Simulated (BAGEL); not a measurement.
**HF/3-21G (density fitting with qzvpp-jkfit) run of GeHF (SMILES [F][GeH])**

Aim: the energy change on altering one bond length of GeHF at HF/3-21G (density fitting with qzvpp-jkfit), from 2 runs. 

The calculation is run with BAGEL 1.2.2.

6 further runs of the same task are left out: 6 that didn't finish.

## Step 1: The molecule

GeHF: 3 atoms, total charge 0, spin state singlet. SMILES: `[F][GeH]`. The shape is that of a PBE0-D4/def2-TZVP optimisation.

Bond lengths: F1–Ge2 1.757 Å, Ge2–H3 1.609 Å. Angles: F1–Ge2–H3 94.2°.

## Step 2: A single-point energy at HF/3-21G (density fitting with qzvpp-jkfit)

Contents of input.json:

```json
{ "bagel" : [

{
  "title" : "molecule",
  "basis" : "3-21g",
  "df_basis" : "qzvpp-jkfit",
  "angstrom" : true,
  "geometry" : [
    { "atom" : "F", "xyz" : [    0.672100,    1.012600,    0.469700 ] },
    { "atom" : "Ge", "xyz" : [   -0.657900,    0.195200,   -0.335600 ] },
    { "atom" : "H", "xyz" : [   -0.025200,   -1.272700,   -0.147400 ] }
  ]
},
{
  "title" : "hf"
},
{
  "title" : "print",
  "file" : "orbitals.molden",
  "orbitals" : true
}

]}
```

The run is started by

```console
$ BAGEL_NUM_THREADS=1 BAGEL input.json > input.out
```

The log of the run:

```text
* using 1 threads per process

  ===============================================================
  ===============================================================

  *** Geometry ***

  { "atom" : "F", "xyz" : [      1.270085,      1.913537,      0.887604 ] },
  { "atom" : "Ge", "xyz" : [     -1.243251,      0.368875,     -0.634192 ] },
  { "atom" : "H", "xyz" : [     -0.047621,     -2.405054,     -0.278546 ] },

  Number of auxiliary basis functions:      361

  Since a DF basis is specified, we compute 2- and 3-index integrals:
    o Being stored without compression. Storage requirement is 0.003 GB

  Number of basis functions:       33
  Number of electrons      :       42

    * METHOD: MOLECULE                             0.08

  *** RHF ***

  === Nuclear Repulsion ===
    99.2126403574

      * DIIS with orbital gradients will be used.

  === RHF iteration (3-21g) ===
      0      -2164.71972213          0.03215182           0.01
      1      -2164.78339353          0.02297239           0.01
      2      -2164.82271066          0.00119136           0.01
      3      -2164.82324508          0.00033116           0.01
      4      -2164.82328538          0.00011132           0.01
      5      -2164.82328952          0.00002070           0.01
      6      -2164.82328966          0.00000360           0.01
      7      -2164.82328967          0.00000115           0.01
      8      -2164.82328967          0.00000017           0.01
      9      -2164.82328967          0.00000003           0.01
     10      -2164.82328967          0.00000001           0.01
    * SCF iteration converged.

    * Permanent dipole moment:
           (    0.615333,     0.358579,     0.370520) a.u.

    * METHOD: HF                                   0.22

    * METHOD: PRINT                                0.00

  ===============================================================
```

It took 0.46 s on 1 thread of Arm Neoverse V1, shared host; peak memory 0.14 GiB.

## Step 3: The distorted shape

Contents of input.json:

```json
{ "bagel": [

{
  "title": "molecule",
  "basis": "3-21g",
  "df_basis": "qzvpp-jkfit",
  "angstrom": true,
  "geometry": [
    { "atom": "F", "xyz": [       2.268129,       1.993498,       1.436077 ] },
    { "atom": "Ge", "xyz": [      -0.657900,       0.195200,      -0.335600 ] },
    { "atom": "H", "xyz": [      -0.025200,      -1.272700,      -0.147400 ] }
  ]
},

{ "title": "hf" },

{ "title": "print", "file": "orbitals.molden", "orbitals": true }

]}
```

The run is started by

```console
$ BAGEL_NUM_THREADS=1 BAGEL input.json > input.out
```

The log of the run:

```text
* using 1 threads per process

  ===============================================================
  ===============================================================

  *** Geometry ***

  { "atom" : "F", "xyz" : [      4.286143,      3.767165,      2.713792 ] },
  { "atom" : "Ge", "xyz" : [     -1.243251,      0.368875,     -0.634192 ] },
  { "atom" : "H", "xyz" : [     -0.047621,     -2.405054,     -0.278546 ] },

  Number of auxiliary basis functions:      361

  Since a DF basis is specified, we compute 2- and 3-index integrals:
    o Being stored without compression. Storage requirement is 0.003 GB

  Number of basis functions:       33
  Number of electrons      :       42

    * METHOD: MOLECULE                             0.08

  *** RHF ***

  === Nuclear Repulsion ===
    51.0670517767

      * DIIS with orbital gradients will be used.

  === RHF iteration (3-21g) ===
      0      -2164.38255758          0.03495695           0.01
      1      -2159.62304658          0.08566152           0.01
      2      -2164.43909541          0.02640267           0.01
      3      -2164.51117740          0.01021277           0.01
      4      -2164.53961213          0.00441229           0.01
      5      -2164.55471178          0.00193554           0.01
      6      -2164.55620472          0.00243930           0.01
      7      -2164.55804675          0.00050954           0.01
      8      -2164.55810743          0.00023309           0.01
      9      -2164.55813768          0.00015442           0.01
     10      -2164.55814996          0.00010051           0.01
     11      -2164.55817452          0.00006073           0.01
     12      -2164.55817782          0.00001207           0.01
     13      -2164.55817801          0.00000530           0.01
     14      -2164.55817802          0.00000204           0.01
     15      -2164.55817802          0.00000033           0.01
     16      -2164.55817802          0.00000016           0.01
     17      -2164.55817802          0.00000001           0.01
     18      -2164.55817802          0.00000001           0.01
    * SCF iteration converged.

    * Permanent dipole moment:
           (    3.049234,     2.065230,     1.866346) a.u.

    * METHOD: HF                                   0.32

    * METHOD: PRINT                                0.00

  ===============================================================
```

Run time: 0.56 s. Hardware: 1 thread of Arm Neoverse V1, shared host; peak memory 0.14 GiB.

## Step 4: Results

At HF/3-21G (density fitting with qzvpp-jkfit):

| quantity | value |
| --- | --- |
| first shape: total energy | -2164.82329 Eh |
| first shape: dipole moment | 2.04 D |
| first shape: HOMO energy | -9.48 eV |
| first shape: LUMO energy | 0.43 eV |
| first shape: HOMO–LUMO gap | 9.91 eV |
| distorted shape: total energy | -2164.55818 Eh |
| distorted shape: dipole moment | 10.49 D |
| distorted shape: HOMO energy | -7.10 eV |
| distorted shape: LUMO energy | -1.90 eV |
| distorted shape: HOMO–LUMO gap | 5.19 eV |
| energy change with the F1–Ge2 bond stretched from 1.757 to 3.865 Å | 7.214 eV |

One bond (distorted shape) is far stretched, which a spin-restricted single reference describes badly; a broken-symmetry solution may lie lower. With the F1–Ge2 bond stretched from 1.757 to 3.865 Å the energy rises by 7.21 eV (166 kcal/mol). The first shape isn't relaxed at this level, so the change isn't measured from a minimum. A restricted reference can't describe the breaking bond well at this length.
